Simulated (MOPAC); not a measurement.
# TiIClF2 (SMILES [F][Ti]([F])([Cl])[I]): PM6-D3, part 2 of 2

MOPAC 23.2.5.

## 3. The doublet cation: the energy at PM6-D3

Contents of calc.mop:

```
PM6-D3 DOUBLET 1SCF CHARGE=1 DISP AUX(PRECISION=9) THREADS=1


F -0.101116 1 -0.373149 1 1.799672 1
Ti 0.025919 1 -0.137115 1 0.034132 1
F 1.404904 1 -1.057295 1 -0.629684 1
Cl -1.685127 1 -1.156622 1 -0.739900 1
I 0.297800 1 2.466359 1 -0.529981 1
```

Launch:

```sh
mopac calc.mop
```

calc.out:

```text
MOPAC v23.2.5
PM6-D3 CALCULATION RESULTS

 *  PM6-D3     - CORRECT DISPERSION USING D3 METHOD
 *  DOUBLET    - SPIN STATE DEFINED AS A DOUBLET
 *
 *
 *
 *                 CHARGE ON SYSTEM = +1
 *
 *
 *
 *  1SCF       - DO 1 SCF AND THEN STOP
 *  THREADS=1  - MULTI-THREADING NOT USED
 *  AUX        - OUTPUT AUXILIARY INFORMATION
 *  DISP       - PRINT DISPERSION AND HYDROGEN BOND ENERGIES
PM6-D3 DOUBLET 1SCF CHARGE=1 DISP AUX(PRECISION=9) THREADS=1

   ATOM   CHEMICAL          X               Y               Z
  NUMBER   SYMBOL      (ANGSTROMS)     (ANGSTROMS)     (ANGSTROMS)

     1       F         -0.10111600  *  -0.37314900  *   1.79967200  *
     2      Ti          0.02591900  *  -0.13711500  *   0.03413200  *
     3       F          1.40490400  *  -1.05729500  *  -0.62968400  *
     4      Cl         -1.68512700  *  -1.15662200  *  -0.73990000  *
     5       I          0.29780000  *   2.46635900  *  -0.52998100  *

          CARTESIAN COORDINATES

    NO.       ATOM           X           Y           Z

     1         F         -0.1011     -0.3731      1.7997
     2        Ti          0.0259     -0.1371      0.0341
     3         F          1.4049     -1.0573     -0.6297
     4        Cl         -1.6851     -1.1566     -0.7399
     5         I          0.2978      2.4664     -0.5300

           Empirical Formula: F2 Ti Cl I  =     5 atoms

      MOLECULAR POINT GROUP   :   Cs

 DOUBLET STATE CALCULATION

          UHF CALCULATION, NO. OF ALPHA ELECTRONS =   16
                           NO. OF BETA  ELECTRONS =   15

 -------------------------------------------------------------------------------
 PM6-D3 DOUBLET 1SCF CHARGE=1 DISP AUX(PRECISION=9) THREADS=1

     1SCF WAS SPECIFIED, SO BFGS WAS NOT USED
     SCF FIELD WAS ACHIEVED

                              PM6-D3 CALCULATION

          FINAL HEAT OF FORMATION =        -15.77421 KCAL/MOL =     -65.99930 KJ/MOL

          TOTAL ENERGY            =     -34828.72438 KCAL/MOL = ELECTRONIC ENERGY + CORE-CORE REPULSION
          ENERGY OF ATOMS         =      34814.17058 KCAL/MOL
                              SUM =        -14.55380 KCAL/MOL
          DISPERSION ENERGY       =         -1.22041 KCAL/MOL
                              SUM =        -15.77421 KCAL/MOL = FINAL HEAT OF FORMATION

          TOTAL ENERGY            =      -1510.31643 EV
          ELECTRONIC ENERGY       =      -3255.51723 EV
          CORE-CORE REPULSION     =       1745.20079 EV
          COSMO AREA              =        144.26 SQUARE ANGSTROMS
          COSMO VOLUME            =        140.31 CUBIC ANGSTROMS

          IONIZATION POTENTIAL    =         15.833426 EV
          ALPHA SOMO LUMO (EV)    =        -16.722 -7.764
          BETA  SOMO LUMO (EV)    =        -15.833 -9.174
          NO. OF ALPHA ELECTRONS  =         16
          NO. OF BETA  ELECTRONS  =         15
          MOLECULAR WEIGHT        =        248.2543         POINT GROUP:  Cs

          MOLECULAR DIMENSIONS (Angstroms)

            Atom       Atom       Distance
            I     5   Cl     4     4.13546
            F     1    F     3     2.93903
           Cl     4    F     1     2.22096

          SCF CALCULATIONS        =          1

          WALL-CLOCK TIME         =      0.031 SECONDS
          COMPUTATION TIME        =      0.033 SECONDS

   ATOM   CHEMICAL          X               Y               Z
  NUMBER   SYMBOL      (ANGSTROMS)     (ANGSTROMS)     (ANGSTROMS)

     1       F         -0.10111600  *  -0.37314900  *   1.79967200  *
     2      Ti          0.02591900  *  -0.13711500  *   0.03413200  *
     3       F          1.40490400  *  -1.05729500  *  -0.62968400  *
     4      Cl         -1.68512700  *  -1.15662200  *  -0.73990000  *
     5       I          0.29780000  *   2.46635900  *  -0.52998100  *

                             CARTESIAN COORDINATES

   1    F       -0.101116000    -0.373149000     1.799672000
   2   Ti        0.025919000    -0.137115000     0.034132000
   3    F        1.404904000    -1.057295000    -0.629684000
   4   Cl       -1.685127000    -1.156622000    -0.739900000
   5    I        0.297800000     2.466359000    -0.529981000

           Empirical Formula: F2 Ti Cl I  =     5 atoms

      MOLECULAR POINT GROUP   :   Cs

          ALPHA EIGENVALUES
 -45.55491 -44.58799 -30.75430 -28.91573 -21.01422 -20.73577 -20.40980 -20.25285
 -19.99945 -19.48796 -18.93453 -17.77122 -17.56289 -17.12728 -17.07177 -16.72207
  -7.76419  -7.07126  -6.70558  -6.63350  -5.80905  -5.73617  -1.73988  -0.78881
   0.09005  80.90704  81.03559  81.17235  81.54910  81.55604  96.95459  97.19390
  97.56580  98.54712  98.55552

           BETA EIGENVALUES
 -45.54917 -44.58078 -30.55805 -24.40158 -21.02053 -20.74591 -20.39863 -20.23101
 -19.95340 -19.47906 -17.61481 -17.22762 -16.93224 -16.61281 -15.83343  -9.17413
  -7.82923  -6.69204  -6.63486  -6.55791  -5.79086  -5.74533  -1.62288  -0.69521
   0.07224  80.92668  81.07910  81.17585  81.59717  81.59981  98.72199  98.84949
  98.96111  99.34392  99.38007

              NET ATOMIC CHARGES AND DIPOLE CONTRIBUTIONS

  ATOM NO.   TYPE          CHARGE      No. of ELECS.   s-Pop       p-Pop       d-Pop
    1          F          -0.333021        7.3330     1.92981     5.40321
    2         Ti           1.312709        2.6873     0.01871     0.59431     2.07427
    3          F          -0.333015        7.3330     1.92981     5.40321
    4         Cl           0.003547        6.9965     1.99132     5.00346     0.00167
    5          I           0.349780        6.6502     1.88263     4.76574     0.00184
 DIPOLE           X         Y         Z       TOTAL
 POINT-CHG.    -1.529     0.938    -1.212     2.165
 HYBRID         0.698     0.661     0.247     0.993
 SUM           -0.831     1.599    -0.965     2.044

          ATOMIC ORBITAL ELECTRON POPULATIONS

     Atom    s        px        py        pz      x^2-y^2     xz        z^2       yz        xy
    1  F   1.92981   1.82061   1.76741   1.81519
    2 Ti   0.01871   0.16462   0.26407   0.16562   0.44085   0.43019   0.39888   0.38776   0.41659
    3  F   1.92981   1.80268   1.78839   1.81214
    4 Cl   1.99132   1.65802   1.64563   1.69981   0.00056   0.00033   0.00030   0.00020   0.00028
    5  I   1.88263   1.24050   1.87067   1.65457   0.00056   0.00027   0.00016   0.00046   0.00039

                    (SZ)    =    0.500000
                    (S**2)  =    0.759529

          ATOMIC ORBITAL SPIN POPULATIONS

    Atom   Total    s     px     py     pz   x^2-y^2  xz     z^2    yz     xy
         Atomic
    1  F  0.0026 -0.000  0.000  0.003 -0.001
    2 Ti -0.0678 -0.001  0.002 -0.022 -0.003 -0.016 -0.002 -0.006 -0.009 -0.010
    3  F  0.0026 -0.000  0.001  0.002 -0.001
    4 Cl  0.0364  0.000  0.007  0.020  0.010 -0.000 -0.000 -0.000 -0.000 -0.000
    5  I  1.0262  0.032  0.703  0.015  0.276 -0.000 -0.000  0.000  0.000  0.000

 *                    *
 * JOB ENDED NORMALLY *
 *                    *

 TOTAL JOB TIME:             0.05 SECONDS

 == MOPAC DONE ==
```

Run time: 0.06 s. Hardware: 1 thread of Arm Neoverse N1, shared host.

## 4. Outcome

The summary covers parts 1 to 2.

At PM6-D3:

| quantity | value |
| --- | --- |
| run 2, PM6-D3: heat of formation | -236.8 kcal/mol |
| run 2, PM6-D3: lowest harmonic wavenumber | 72 cm⁻¹ |
| run 2, PM6-D3: highest harmonic wavenumber | 717 cm⁻¹ |
| run 2, PM6-D3: zero-point energy | 15.6 kJ/mol |
| doublet cation: total energy | -55.50311 Eh |
| doublet cation: HOMO energy (over α and β) | -15.83 eV |
| doublet cation: LUMO energy (over α and β) | -9.17 eV |
| doublet cation: dispersion energy | -5.11 kJ/mol |
| doublet cation: heat of formation | -15.8 kcal/mol |
| doublet cation: ⟨S²⟩ | 0.760 |
| vertical ionisation energy (to the doublet cation) | 9.583 eV |

In words: Removing an electron at fixed nuclei costs 9.58 eV (925 kJ/mol). All 9 modes (run 2, PM6-D3) are real, so the shape is a minimum at this level.
